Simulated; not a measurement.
Task: energies of removing a hydrogen of CH₆S₂Si₂, SMILES [SiH3][SiH]1CSS1, with the program, Python API. Give the script and its output. Level of theory (for the species named): Hartree-Fock, 6-31G* basis, multiplicity 1.

The script reads `ch6s2si2.xyz`:
```text
11

Si   -1.81820   -0.09480    0.12520
Si    0.29400    0.36670    0.63830
C     1.54800   -0.59810   -0.35250
S     1.45160    0.55270   -1.78010
S     1.21830    2.00560   -0.34400
H    -2.77770    0.97220    0.72260
H    -2.08280   -0.06270   -1.34980
H    -2.22960   -1.36700    0.63100
H     0.57880    0.39690    2.14590
H     2.58960   -0.59350    0.11640
H     1.29340   -1.63510   -0.53250
```

`ch6s2si2_bde.py`:
```python
import dft as az


def single_point(molecule, charge=0, unpaired=0):
    calc = (
        molecule.calculation()
        .basis(gaussian="6-31G*")
        .functional("HF")
    )
    if charge:
        calc = calc.charge(charge)
    if unpaired:
        calc = calc.spin("collinear", total=unpaired)
    return calc.run(threads=1, backend="cpu").report["free_energy_ev"]

def without(molecule, index):
    rest = az.Crystal.molecule()
    for i, site in enumerate(molecule.cartesian_sites):
        if i != index:
            rest = rest.atom(site.symbol, site.position_ang)
    return rest


def main() -> None:
    mol = az.Crystal.molecule_from_extxyz("ch6s2si2.xyz")

    whole = single_point(mol, 0)
    hydrogen = single_point(az.Crystal.molecule().atom("H", (0, 0, 0)), 0, 1)
    print(f"E(molecule) = {whole:.5f} eV, E(H) = {hydrogen:.5f} eV")
    for index in [7, 8, 10]:
        radical = single_point(without(mol, index), 0, 1)
        print(f"H{index}: homolysis {96.485332 * (radical + hydrogen - whole):.1f} kJ/mol")
        anion = single_point(without(mol, index), -1)
        print(f"H{index}: loss of a proton {96.485332 * (anion - whole):.1f} kJ/mol")


if __name__ == "__main__":
    main()
```

Output of `python ch6s2si2_bde.py`:
```text
E(molecule) = -38482.22392 eV, E(H) = -13.55761 eV
H7: homolysis 300.0 kJ/mol
H7: loss of a proton 1549.8 kJ/mol
H8: homolysis 300.9 kJ/mol
H8: loss of a proton 1581.5 kJ/mol
H10: homolysis 364.2 kJ/mol
H10: loss of a proton 1702.8 kJ/mol
```

Total energies depend on the basis set; only differences at equal settings carry meaning. The geometry is a force-field or estimated start, not a minimum of this method, and the basis set is short of its limit. All parts are taken at fixed geometry, without zero-point energy. Hartree-Fock leaves correlation out, so bond, atomisation and ionisation energies come out well too low. Anions want diffuse functions, which this basis lacks. It ran for 15 s on 1 thread of Intel(R) Xeon(R) Platinum 8488C (Sapphire Rapids), with other jobs on the host, peak memory 0.33 GiB.

(Lines on the test bed's own set-up are left out of the output.)
